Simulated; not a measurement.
# LiBC3: a trial structure relaxed, part 2 of 4

Where does LiBC3 go from the start given, tetragonal perovskite type (P4mm, No. 99)?

DFT PBE, scalar-relativistic, plane waves, PAW. The steps go on from the part before.

### Step 4. The relaxation

input.yaml

```yaml
crystal:
  lattice:
    - [3.2715715701, 0.0, 0.0]
    - [0.0, 3.2715715701, 0.0]
    - [0.0, 0.0, 3.262413754]
  atoms:
    - { symbol: Li, position: [0.0, 0.0, 0.8834915261] }
    - { symbol: B, position: [0.5, 0.5, 0.6536736298] }
    - { symbol: C, position: [0.5, 0.5, 0.1395084046] }
    - { symbol: C, position: [0.0, 0.5, 0.3916632197] }
    - { symbol: C, position: [0.5, 0.0, 0.3916632197] }
basis:
  ecutwfc: 420
kpoints:
  mp_grid: { grid: [12, 12, 12] }
hamiltonian:
  xc: pbe
scf:
  occupations: { method: gaussian, width: 0.1 }
output:
  forces: true
  stress: true
  eigenvalues: true
relax:
  adjacent_minimum: "off"
  f_tol: 0.01
  max_steps: 80
  cell: { stress_tol: 0.05 }
```

Command:

```bash
> dft run input.yaml --threads 1 --pin off --max-ram 2560MiB --backend cpu --events-out ev --progress --plain --runs-dir out
```

The program printed:

```text
Warning: RAYON_NUM_THREADS=1 ignored (pool sized by the plan → 1); use --threads N
[... 10 set-up lines as earlier in the session ...]
Crystal: 5 atoms, lattice volume = 34.918 Å³
Basis set: ecut = 420 eV, 691 PW (Γ), exchange–correlation on 48×48×48 points (8 copies of the dense FFT grid, shifted against one another)
Bands: 14, of which v1, the nominal top of the filled ones, is band 9 counted from 1 (8 counted from 0)
[... 2 set-up lines as earlier in the session ...]
k-points: 196 of 1728 (time reversal used)
[... 10 set-up lines as earlier in the session ...]
SCF iter   1: F=—  HF=-1104.554845 eV  |F-HF|=—  |Δ(HF+E_count)|=         —  Δρ=1.68e-2  dr2=1.23e-1  ethr=1.77e-3  ⟨swp⟩=4.8  Hψ=14418  notcnv=0
preconditioner: auto → none  [metal: Δε(μ)=0.017 eV  Ē_g=11.826 eV  σ=0.100 eV  W_gap=0.10  n_scr=6 (ndim 8)  ℏωp=25.1 eV  f_vac=0.000  D(μ)=1.09/eV (n_scr^D=6)  sad-step TF]
SCF iter   2: F=—  HF=-1104.537486 eV  |F-HF|=—  |Δ(HF+E_count)|=   1.74e-2  Δρ=1.07e-2  dr2=5.42e-2  ethr=6.84e-4  ⟨swp⟩=1.0  Hψ=4313  notcnv=0
SCF iter   3: F=—  HF=-1104.523301 eV  |F-HF|=—  |Δ(HF+E_count)|=   1.42e-2  Δρ=9.04e-4  dr2=1.43e-4  ethr=3.01e-4  ⟨swp⟩=2.0  Hψ=4511  notcnv=0
SCF iter   4: F=—  HF=-1104.523376 eV  |F-HF|=—  |Δ(HF+E_count)|=   7.50e-5  Δρ=2.47e-4  dr2=1.87e-5  ethr=7.93e-7  ⟨swp⟩=2.0  Hψ=4719  notcnv=0  defer=66
SCF iter   5: F=—  HF=-1104.523376 eV  |F-HF|=—  |Δ(HF+E_count)|=   6.82e-7  Δρ=3.62e-5  dr2=2.25e-7  ethr=1.04e-7  ⟨swp⟩=2.1  Hψ=3921  notcnv=0  defer=67
SCF iter   6: F=-1104.523376 eV  HF=-1104.523376 eV  |F-HF|=5.75e-9  |Δ(HF+E_count)|=   1.43e-7  Δρ=7.67e-6  dr2=9.54e-9  ethr=5.56e-10  ⟨swp⟩=6.9  Hψ=11740  notcnv=0
SCF 1 converged in 6 iterations: F = -1104.523376 eV  dr2 = 9.54e-9
relax step   1: F+E_penalty+E_count = -1104.52337581 eV  Δ(F+E_penalty+E_count) = +0.000e0 eV  max|allowed force component| = 2.488e-1 eV/Å  Δτ_max = 0.0000 Å  P = +0.923 GPa  Ω = 34.918 Å³  (6 SCF iters, dr2 threshold 1.00e-7 eV, accepted)
Crystal: 5 atoms, lattice volume = 35.047 Å³
Basis set: ecut = 420 eV, 707 PW (Γ), exchange–correlation on 48×48×48 points (8 copies of the dense FFT grid, shifted against one another)
[... 2 set-up lines as earlier in the session ...]
iter 1 solved again at ethr=1.84e-6 eV; its pass at ethr=3.10e-3 eV (dr2=3.31e-4 eV) is discarded
SCF iter   1: F=—  HF=-1104.526109 eV  |F-HF|=—  |Δ(HF+E_count)|=         —  Δρ=1.24e-3  dr2=3.60e-4  ethr=1.84e-6  ⟨swp⟩=2.1  Hψ=18293  notcnv=0
preconditioner: auto → none  [metal: Δε(μ)=0.019 eV  Ē_g=11.808 eV  σ=0.100 eV  W_gap=0.11  n_scr=6 (ndim 8)  ℏωp=25.1 eV  f_vac=0.000  D(μ)=1.47/eV (n_scr^D=18)]
SCF iter   2: F=—  HF=-1104.526004 eV  |F-HF|=—  |Δ(HF+E_count)|=   1.05e-4  Δρ=4.55e-4  dr2=4.04e-5  ethr=1.84e-6  ⟨swp⟩=2.2  Hψ=3969  notcnv=0
SCF iter   3: F=—  HF=-1104.525994 eV  |F-HF|=—  |Δ(HF+E_count)|=   9.76e-6  Δρ=7.25e-5  dr2=7.33e-7  ethr=2.25e-7  ⟨swp⟩=2.0  Hψ=4320  notcnv=0
iter 4 did not close the SCF: its close was put off for the readings that it lacked (scf_convergence_deferred on its scf_iter line)
SCF iter   4: F=-1104.525994 eV  HF=-1104.525994 eV  |F-HF|=1.04e-8  |Δ(HF+E_count)|=   4.28e-8  Δρ=1.18e-5  dr2=1.57e-8  ethr=4.07e-9  ⟨swp⟩=2.0  Hψ=4196  notcnv=0
iter 5 did not close the SCF: its close was put off for the readings that it lacked (scf_convergence_deferred on its scf_iter line)
SCF iter   5: F=-1104.525994 eV  HF=-1104.525994 eV  |F-HF|=3.22e-10  |Δ(HF+E_count)|=   1.19e-8  Δρ=1.70e-6  dr2=3.81e-10  ethr=8.75e-11  ⟨swp⟩=2.4  Hψ=4520  notcnv=0
SCF iter   6: F=-1104.525994 eV  HF=-1104.525994 eV  |F-HF|=7.50e-12  |Δ(HF+E_count)|=  3.77e-10  Δρ=1.99e-7  dr2=1.57e-11  ethr=2.11e-12  ⟨swp⟩=1.1  Hψ=8215  notcnv=0
SCF 2 converged in 6 iterations: F = -1104.525994 eV  dr2 = 1.57e-11
relax step   2: F+E_penalty+E_count = -1104.52599432 eV  Δ(F+E_penalty+E_count) = -2.619e-3 eV  max|allowed force component| = 1.770e-1 eV/Å  Δτ_max = 0.0031 Å  P = +0.574 GPa  Ω = 35.047 Å³  energy of the carried Pulay correction = -4.026e-4 eV  (6 SCF iters, dr2 threshold 5.00e-7 eV, accepted)
Crystal: 5 atoms, lattice volume = 35.265 Å³
Basis set: ecut = 420 eV, 723 PW (Γ), exchange–correlation on 48×48×48 points (8 copies of the dense FFT grid, shifted against one another)
iter 1 solved again at ethr=6.32e-6 eV; its pass at ethr=3.10e-3 eV (dr2=1.14e-3 eV) is discarded
SCF iter   1: F=—  HF=-1104.527138 eV  |F-HF|=—  |Δ(HF+E_count)|=         —  Δρ=2.06e-3  dr2=1.19e-3  ethr=6.32e-6  ⟨swp⟩=2.1  Hψ=17985  notcnv=0
preconditioner: auto → none  [metal: Δε(μ)=0.005 eV  Ē_g=11.770 eV  σ=0.100 eV  W_gap=0.03  n_scr=6 (ndim 8)  ℏωp=25.0 eV  f_vac=0.000  D(μ)=1.63/eV (n_scr^D=18)]
SCF iter   2: F=—  HF=-1104.526717 eV  |F-HF|=—  |Δ(HF+E_count)|=   4.21e-4  Δρ=6.47e-4  dr2=9.50e-5  ethr=6.32e-6  ⟨swp⟩=2.5  Hψ=3964  notcnv=0
SCF iter   3: F=—  HF=-1104.526698 eV  |F-HF|=—  |Δ(HF+E_count)|=   1.92e-5  Δρ=1.27e-4  dr2=2.55e-6  ethr=5.28e-7  ⟨swp⟩=2.6  Hψ=4335  notcnv=0
iter 4 did not close the SCF: its close was put off for the readings that it lacked (scf_convergence_deferred on its scf_iter line)
SCF iter   4: F=-1104.526698 eV  HF=-1104.526698 eV  |F-HF|=2.43e-8  |Δ(HF+E_count)|=   3.62e-8  Δρ=1.89e-5  dr2=4.15e-8  ethr=1.42e-8  ⟨swp⟩=2.1  Hψ=4181  notcnv=0
iter 5 did not close the SCF: its close was put off for the readings that it lacked (scf_convergence_deferred on its scf_iter line)
SCF iter   5: F=-1104.526698 eV  HF=-1104.526698 eV  |F-HF|=3.84e-10  |Δ(HF+E_count)|=   2.69e-8  Δρ=1.91e-6  dr2=4.93e-10  ethr=2.31e-10  ⟨swp⟩=2.2  Hψ=4515  notcnv=0
SCF iter   6: F=-1104.526698 eV  HF=-1104.526698 eV  |F-HF|=3.18e-12  |Δ(HF+E_count)|=  4.45e-10  Δρ=2.00e-7  dr2=8.21e-12  ethr=2.74e-12  ⟨swp⟩=1.2  Hψ=8432  notcnv=0
the search or the solves at the SCF's close seem to have found levels that the self-consistency loop had missed (the run counts 1). By its estimate they hold under 1e-12 electrons; where the run keeps them, the occupations were computed again with them
SCF 3 converged in 6 iterations: F = -1104.526698 eV  dr2 = 8.21e-12
relax step   3: F+E_penalty+E_count = -1104.52669780 eV  Δ(F+E_penalty+E_count) = -7.035e-4 eV  max|allowed force component| = 6.363e-2 eV/Å  Δτ_max = 0.0063 Å  P = -0.188 GPa  Ω = 35.265 Å³  energy of the carried Pulay correction = -1.083e-3 eV  (6 SCF iters, dr2 threshold 5.00e-7 eV, accepted)
Crystal: 5 atoms, lattice volume = 35.229 Å³
iter 1 solved again at ethr=4.27e-7 eV; its pass at ethr=3.10e-3 eV (dr2=7.69e-5 eV) is discarded
SCF iter   1: F=—  HF=-1104.526928 eV  |F-HF|=—  |Δ(HF+E_count)|=         —  Δρ=5.04e-4  dr2=8.57e-5  ethr=4.27e-7  ⟨swp⟩=2.2  Hψ=17860  notcnv=0
preconditioner: auto → none  [metal: Δε(μ)=0.011 eV  Ē_g=11.773 eV  σ=0.100 eV  W_gap=0.06  n_scr=6 (ndim 8)  ℏωp=25.0 eV  f_vac=0.000  D(μ)=1.64/eV (n_scr^D=18)]
SCF iter   2: F=—  HF=-1104.526911 eV  |F-HF|=—  |Δ(HF+E_count)|=   1.72e-5  Δρ=1.97e-4  dr2=8.85e-6  ethr=4.27e-7  ⟨swp⟩=2.6  Hψ=3780  notcnv=0
iter 3 did not close the SCF: its close was put off for the readings that it lacked (scf_convergence_deferred on its scf_iter line)
SCF iter   3: F=-1104.526909 eV  HF=-1104.526909 eV  |F-HF|=1.46e-8  |Δ(HF+E_count)|=   2.03e-6  Δρ=3.06e-5  dr2=1.25e-7  ethr=4.92e-8  ⟨swp⟩=2.6  Hψ=3868  notcnv=0
iter 4 did not close the SCF: its close was put off for the readings that it lacked (scf_convergence_deferred on its scf_iter line)
SCF iter   4: F=-1104.526909 eV  HF=-1104.526909 eV  |F-HF|=9.67e-10  |Δ(HF+E_count)|=   2.20e-8  Δρ=3.92e-6  dr2=2.52e-9  ethr=6.94e-10  ⟨swp⟩=2.2  Hψ=3982  notcnv=0
iter 5 did not close the SCF: its close was put off for the readings that it lacked (scf_convergence_deferred on its scf_iter line)
SCF iter   5: F=-1104.526909 eV  HF=-1104.526909 eV  |F-HF|=4.91e-11  |Δ(HF+E_count)|=   1.35e-9  Δρ=7.25e-7  dr2=7.47e-11  ethr=1.40e-11  ⟨swp⟩=2.4  Hψ=4157  notcnv=0
SCF iter   6: F=-1104.526909 eV  HF=-1104.526909 eV  |F-HF|=0.00e0  |Δ(HF+E_count)|=  6.00e-11  Δρ=7.74e-8  dr2=1.24e-12  ethr=1.00e-12  ⟨swp⟩=1.0  Hψ=7533  notcnv=0
SCF 4 converged in 6 iterations: F = -1104.526909 eV  dr2 = 1.24e-12
relax step   4: F+E_penalty+E_count = -1104.52690854 eV  Δ(F+E_penalty+E_count) = -2.107e-4 eV  max|allowed force component| = 1.351e-2 eV/Å  Δτ_max = 0.0014 Å  P = +0.103 GPa  Ω = 35.229 Å³  energy of the carried Pulay correction = -9.736e-4 eV  (6 SCF iters, dr2 threshold 5.00e-7 eV, accepted)
Crystal: 5 atoms, lattice volume = 35.238 Å³
iter 1 solved again at ethr=3.74e-8 eV; its pass at ethr=3.10e-3 eV (dr2=6.74e-6 eV) is discarded
SCF iter   1: F=—  HF=-1104.526905 eV  |F-HF|=—  |Δ(HF+E_count)|=         —  Δρ=1.69e-4  dr2=7.90e-6  ethr=3.74e-8  ⟨swp⟩=2.2  Hψ=17966  notcnv=0
preconditioner: auto → none  [metal: Δε(μ)=0.013 eV  Ē_g=11.771 eV  σ=0.100 eV  W_gap=0.08  n_scr=6 (ndim 8)  ℏωp=25.0 eV  f_vac=0.000  D(μ)=1.62/eV (n_scr^D=18)]
SCF iter   2: F=—  HF=-1104.526909 eV  |F-HF|=—  |Δ(HF+E_count)|=   4.05e-6  Δρ=7.06e-5  dr2=9.97e-7  ethr=3.74e-8  ⟨swp⟩=2.1  Hψ=3894  notcnv=0
iter 3 did not close the SCF: its close was put off for the readings that it lacked (scf_convergence_deferred on its scf_iter line)
SCF iter   3: F=-1104.526908 eV  HF=-1104.526908 eV  |F-HF|=1.12e-9  |Δ(HF+E_count)|=   2.07e-7  Δρ=7.02e-6  dr2=6.50e-9  ethr=5.54e-9  ⟨swp⟩=2.3  Hψ=4087  notcnv=0
iter 4 did not close the SCF: its close was put off for the readings that it lacked (scf_convergence_deferred on its scf_iter line)
SCF iter   4: F=-1104.526908 eV  HF=-1104.526908 eV  |F-HF|=3.91e-11  |Δ(HF+E_count)|=   1.54e-9  Δρ=1.01e-6  dr2=2.48e-10  ethr=3.61e-11  ⟨swp⟩=2.6  Hψ=4295  notcnv=0
iter 5 did not close the SCF: its close was put off for the readings that it lacked (scf_convergence_deferred on its scf_iter line)
SCF iter   5: F=-1104.526908 eV  HF=-1104.526908 eV  |F-HF|=8.19e-12  |Δ(HF+E_count)|=  3.77e-11  Δρ=2.82e-7  dr2=1.07e-11  ethr=1.38e-12  ⟨swp⟩=2.2  Hψ=3915  notcnv=0
SCF iter   6: F=-1104.526908 eV  HF=-1104.526908 eV  |F-HF|=2.27e-13  |Δ(HF+E_count)|=  9.55e-12  Δρ=3.31e-8  dr2=1.58e-13  ethr=1.00e-12  ⟨swp⟩=1.0  Hψ=6272  notcnv=0
SCF 5 converged in 6 iterations: F = -1104.526908 eV  dr2 = 1.58e-13
relax step   5: F+E_penalty+E_count = -1104.52690846 eV  Δ(F+E_penalty+E_count) = +7.503e-8 eV  max|allowed force component| = 2.175e-3 eV/Å  Δτ_max = 0.0002 Å  P = +0.003 GPa  Ω = 35.238 Å³  energy of the carried Pulay correction = -1.001e-3 eV  (6 SCF iters, dr2 threshold 3.32e-7 eV, accepted)
[... 1 set-up line as earlier in the session ...]
iter 1 solved again at ethr=1.57e-7 eV; its pass at ethr=3.10e-3 eV (dr2=2.82e-5 eV) is discarded
SCF iter   1: F=—  HF=-1104.527828 eV  |F-HF|=—  |Δ(HF+E_count)|=         —  Δρ=5.97e-5  dr2=1.35e-7  ethr=1.57e-7  ⟨swp⟩=3.0  Hψ=20449  notcnv=0
preconditioner: auto → none  [metal: Δε(μ)=0.013 eV  Ē_g=11.771 eV  σ=0.100 eV  W_gap=0.07  n_scr=6 (ndim 8)  ℏωp=25.0 eV  f_vac=0.000  D(μ)=1.62/eV (n_scr^D=18)]
SCF iter   2: F=—  HF=-1104.527834 eV  |F-HF|=—  |Δ(HF+E_count)|=   6.09e-6  Δρ=3.00e-5  dr2=3.11e-8  ethr=7.51e-10  ⟨swp⟩=2.0  Hψ=4497  notcnv=0
SCF iter   3: F=—  HF=-1104.527835 eV  |F-HF|=—  |Δ(HF+E_count)|=   4.39e-7  Δρ=1.71e-6  dr2=2.04e-10  ethr=1.73e-10  ⟨swp⟩=2.0  Hψ=4324  notcnv=0
iter 4 did not close the SCF: its close was put off for the readings that it lacked (scf_convergence_deferred on its scf_iter line)
SCF iter   4: F=-1104.527835 eV  HF=-1104.527835 eV  |F-HF|=4.55e-12  |Δ(HF+E_count)|=  9.41e-10  Δρ=2.59e-7  dr2=1.07e-11  ethr=1.13e-12  ⟨swp⟩=2.0  Hψ=4148  notcnv=0
iter 5 did not close the SCF: its close was put off for the readings that it lacked (scf_convergence_deferred on its scf_iter line)
SCF iter   5: F=-1104.527835 eV  HF=-1104.527835 eV  |F-HF|=4.55e-13  |Δ(HF+E_count)|=  7.28e-12  Δρ=5.45e-8  dr2=6.08e-13  ethr=1.00e-12  ⟨swp⟩=1.0  Hψ=2744  notcnv=0
iter 6 did not close the SCF: its close was put off for the readings that it lacked (scf_convergence_deferred on its scf_iter line)
SCF iter   6: F=-1104.527835 eV  HF=-1104.527835 eV  |F-HF|=2.27e-13  |Δ(HF+E_count)|=  9.09e-13  Δρ=1.70e-8  dr2=4.56e-14  ethr=1.00e-12  ⟨swp⟩=1.0  Hψ=2744  notcnv=0
iter 7 did not close the SCF: its close was put off for the readings that it lacked (scf_convergence_deferred on its scf_iter line)
SCF iter   7: F=-1104.527835 eV  HF=-1104.527835 eV  |F-HF|=0.00e0  |Δ(HF+E_count)|=  2.27e-13  Δρ=4.53e-9  dr2=4.76e-15  ethr=1.00e-12  ⟨swp⟩=1.0  Hψ=2744  notcnv=0
SCF iter   8: F=-1104.527835 eV  HF=-1104.527835 eV  |F-HF|=2.27e-13  |Δ(HF+E_count)|=  2.27e-13  Δρ=1.10e-9  dr2=2.46e-16  ethr=1.00e-12  ⟨swp⟩=1.6  Hψ=6426  notcnv=0
SCF 6 converged in 8 iterations: F = -1104.527835 eV  dr2 = 2.46e-16
relax step   6: F+E_penalty+E_count = -1104.52783453 eV  Δ(F+E_penalty+E_count) = -9.261e-4 eV  max|allowed force component| = 2.168e-3 eV/Å  Δτ_max = 0.0000 Å  P = +0.037 GPa  Ω = 35.238 Å³  stress off target by 4.98e-2 GPa  SCF on the basis re-selected at this cell (its energy is not comparable with the rows above)  (8 SCF iters)
basis re-selected at this cell: Δ(F+E_penalty+E_count) = -9.261e-4 eV, ΔP = +0.034 GPa vs the last step (what re-selecting the basis moved, of the pressure what is left beyond the Pulay correction that the steps carried, after the strain that the cell walked since its last selection, with what the two solves' SCF thresholds leave and, on support functions, any second-order correction that the steps lacked; it is no measure of the basis error at this ecutwfc). This SCF's stress stands 4.98e-2 GPa from its target on what of the cell is left free (relax.cell.stress_tol is 5.00e-2 GPa) and its largest allowed force component is 2.17e-3 eV/Å (relax.f_tol is 1.00e-2 eV/Å): within both
SCF converged after 8 iterations
Free energy (F): -1104.527835 eV
Harris-Foulkes:  -1104.527835 eV  (|F-HF|=2.27e-13)
Internal energy: -1104.519727 eV  (E = F + TS)
E sigma→0 (E₀):  -1104.523781 eV
Entropy (-TS):   -0.008108 eV (-1.622 meV/atom)
Fermi energy:    10.024341 eV
--- Per-component energies (eV) ---
  E_band       = -36.646895
  E_kinetic    = 326.251838
  E_local      = -318.214996  (includes V_loc(G=0)·N_el)
  E_nonlocal   = 60.456668
  E_hartree    = 77.483624
  E_xc         = -185.605596
  E_vxc        = -228.894847  (∫ρ·V_xc dr)
  E_paw        = -394.001846  (= ΣΔE_a)
  E_vpaw       = -31.212825  (= ΣTr[D̂ρ^β])
  E_aug_tail   = 0.000018  (compensation charges beyond the density's cutoff)
  E_ewald      = -670.889437
  E_smearing   = -0.008108  (= −TS)
  E_closure    = -0.000000  (closes the sum)
  Σ components = -1104.527835   (vs F -1104.527835, Δ=0.00e0)
--- Forces (eV/Å), atoms counted from 1 ---
  atom   1  Li    -0.00000000    -0.00000000     0.00216823
  atom   2  B      0.00000000     0.00000000    -0.00131125
  atom   3  C     -0.00000000     0.00000000    -0.00074260
  atom   4  C     -0.00000000     0.00000000    -0.00005716
  atom   5  C      0.00000000     0.00000000    -0.00005716
  max |Σ_I F_I| component: 5.47e-8 eV/Å
--- Stress (GPa, compression-positive) ---
        0.030300       0.000000      -0.000000
        0.000000       0.030300       0.000000
       -0.000000       0.000000       0.049759
  P = ⅓ Tr σ = 0.0368 GPa (0.368 kbar)
--- Band table (eV; the first three rows and the last of 196) ---
  k-point 0: bands = ["-35.8563", "-8.8591", "1.2609", "1.2986", "1.2986", "2.9366", "3.7870", "7.2018", "11.2003", "11.4602", "11.4602", "14.0555", "14.0555", "17.1427"]
  k-point 1: bands = ["-35.8559", "-8.8123", "0.6913", "1.3601", "1.3601", "2.9753", "4.3891", "7.2145", "11.0470", "11.4448", "11.4448", "13.3774", "13.3774", "17.9109"]
  k-point 2: bands = ["-35.8550", "-8.6775", "-0.3357", "1.5375", "1.5375", "3.0856", "5.4741", "7.2772", "10.6457", "11.2373", "11.2373", "12.3653", "12.3653", "18.4834"]
  k-point 195: bands = ["-35.8435", "-5.3776", "-1.9084", "-1.9084", "-0.5606", "2.9938", "2.9938", "3.6982", "13.1507", "15.0173", "15.9474", "16.2653", "16.4799", "16.4799"]
--- Relaxed structure (5 steps of the walk, 5 accepted, 1 SCFs on fresh bases) ---
  F+E_penalty+E_count = -1104.52783453 eV   max|allowed force component| = 2.168e-3 eV/Å   (the final SCF, on the basis selected at the relaxed cell)
  cell:  # Å, volume = 35.2384 Å³
    - [3.2924877989900785, 9.638651663558822e-35, -2.313276399254117e-32]
    - [9.638651663558822e-35, 3.2924877989900785, 0.0]
    - [-2.3068010526511414e-32, 0.0, 3.2506298597578835]
  atoms:
    - { symbol: Li, position: [7.064237733286113e-35, 0.0, 0.8832360290557201] }
    - { symbol: B, position: [0.5, 0.5, 0.6524153960409306] }
    - { symbol: C, position: [0.5, 0.5, 0.14195150179668858] }
    - { symbol: C, position: [-4.886097765522972e-34, 0.5, 0.39119853650333036] }
    - { symbol: C, position: [0.5, 2.6727647100921956e-51, 0.39119853650333036] }
```

Wall time 70 s (1 thread of Arm Neoverse V1, shared host); peak memory 0.42 GiB.

Relaxation path:

| step | E - E(step 1) (eV/cell) | largest force component (eV/Å) | pressure (GPa) | volume (Å³) |
| --- | --- | --- | --- | --- |
| 1 | 0.0000 | 0.2488 | 0.92 | 34.92 |
| 2 | -0.0026 | 0.1770 | 0.57 | 35.05 |
| 3 | -0.0033 | 0.0636 | -0.19 | 35.26 |
| 4 | -0.0035 | 0.0135 | 0.10 | 35.23 |
| 5 | -0.0035 | 0.0022 | 0.00 | 35.24 |
| 6 | -0.0045 | 0.0022 | 0.04 | 35.24 |

Step 1 is the start. Step 6 repeats the geometry before it on a plane-wave basis chosen anew for that cell, so its energy need not be comparable with the rows above.

|  | before | after | change |
| --- | --- | --- | --- |
| a (Å) | 3.272 | 3.292 | +0.6 % |
| b (Å) | 3.272 | 3.292 | +0.6 % |
| c (Å) | 3.262 | 3.251 | -0.4 % |
| volume (Å³/atom) | 6.98 | 7.05 | +0.9 % |
| shortest distance (Å) | 1.585 | 1.591 | +0.4 % |
| space group (0.01 Å) | P4mm | P4mm | same |

Forces and stress were held to the start's 8 operations: a distortion of lower symmetry was not tested.

### Step 5. A run with other settings

input.yaml

```yaml
crystal:
  lattice:
    - [3.292487799, 0.0, 0.0]
    - [0.0, 3.292487799, 0.0]
    - [0.0, 0.0, 3.2506298598]
  atoms:
    - { symbol: Xx, position: [0.0, 0.0, 0.8832360291] }
    - { symbol: B, position: [0.5, 0.5, 0.652415396] }
    - { symbol: C, position: [0.5, 0.5, 0.1419515018] }
    - { symbol: C, position: [0.0, 0.5, 0.3911985365] }
    - { symbol: C, position: [0.5, 0.0, 0.3911985365] }
basis:
  ecutwfc: 420
kpoints:
  mp_grid: { grid: [12, 12, 12] }
hamiltonian:
  xc: pbe
scf:
  occupations: { method: gaussian, width: 0.1 }
  max_iter: 100
output:
  forces: true
  eigenvalues: true
  stress: true
```

Command:

```bash
> dft run input.yaml --threads 1 --pin off --max-ram 2560MiB --backend cpu --events-out ev --progress --plain --runs-dir out
```

The program printed:

```text
Error: YAML parse error: error: line 7 column 17: `Xx` is not an element symbol (H … Og, case-exact)
 --> <input>:7:17
  |
5 |     - [0.0, 0.0, 3.2506298598]
6 |   atoms:
7 |     - { symbol: Xx, position: [0.0, 0.0, 0.8832360291] }
  |                 ^ `Xx` is not an element symbol (H … Og, case-exact)
8 |     - { symbol: B, position: [0.5, 0.5, 0.652415396] }
9 |     - { symbol: C, position: [0.5, 0.5, 0.1419515018] }
  |
```

It took 0.03 s on 1 thread of Arm Neoverse V1, shared host; peak memory 0.021 GiB.

### Step 6. What went wrong

The program refused the input before any cycle. The line that matters: «line 7 column 17: `Xx` is not an element symbol (H … Og, case-exact)»

An atom's symbol is no element symbol as the program reads them.

The cure: write the element's symbol correctly.

### Step 7. Stability test: the unmoved cell on a coarse mesh

input.yaml

```yaml
crystal:
  lattice:
    - [0.0, 0.0, 3.2506298598]
    - [3.292487799, 0.0, 0.0]
    - [0.0, 3.292487799, 0.0]
  atoms:
    - { symbol: Li, position: [0.8832360291, 0.0, 0.0] }
    - { symbol: B, position: [0.652415396, 0.5, 0.5] }
    - { symbol: C, position: [0.1419515018, 0.5, 0.5] }
    - { symbol: C, position: [0.3911985365, 1.0, 0.5] }
    - { symbol: C, position: [0.3911985365, 0.5, 0.0] }
basis:
  ecutwfc: 420
kpoints:
  mp_grid: { grid: [8, 8, 8] }
hamiltonian:
  xc: pbe
scf:
  occupations: { method: gaussian, width: 0.1 }
output:
  forces: true
  stress: true
  eigenvalues: true
```

Command:

```bash
> dft run input.yaml --threads 1 --pin off --max-ram 2560MiB --backend cpu --events-out ev --progress --plain --runs-dir out
```

The program printed (excerpt; [...] marks lines left out):

```text
Warning: RAYON_NUM_THREADS=1 ignored (pool sized by the plan → 1); use --threads N
[...]
[... 5 set-up lines as earlier in the session ...]
[...]
Crystal: 5 atoms, lattice volume = 35.238 Å³
[...]
  atom   4  C     -0.00000000     0.00000000     0.03659111
  atom   5  C      0.00000000     0.00000000     0.03659111
[...]
--- Stress (GPa, compression-positive) ---
        0.271518       0.000000       0.000000
        0.000000       0.271518       0.000000
        0.000000       0.000000       0.112440
  P = ⅓ Tr σ = 0.2185 GPa (2.185 kbar)
--- Band table (eV; the first three rows and the last of 75) ---
  k-point 0: bands = ["-35.8819", "-8.8546", "1.2959", "1.3064", "1.3064", "2.9392", "3.7945", "7.1915", "11.2100", "11.4468", "11.4468", "14.0754", "14.0754", "17.1648"]
[...]
```

It took 4.5 s on 1 thread of Arm Neoverse V1, shared host; peak memory 0.34 GiB.

(Part 2 of 4 ends here.)
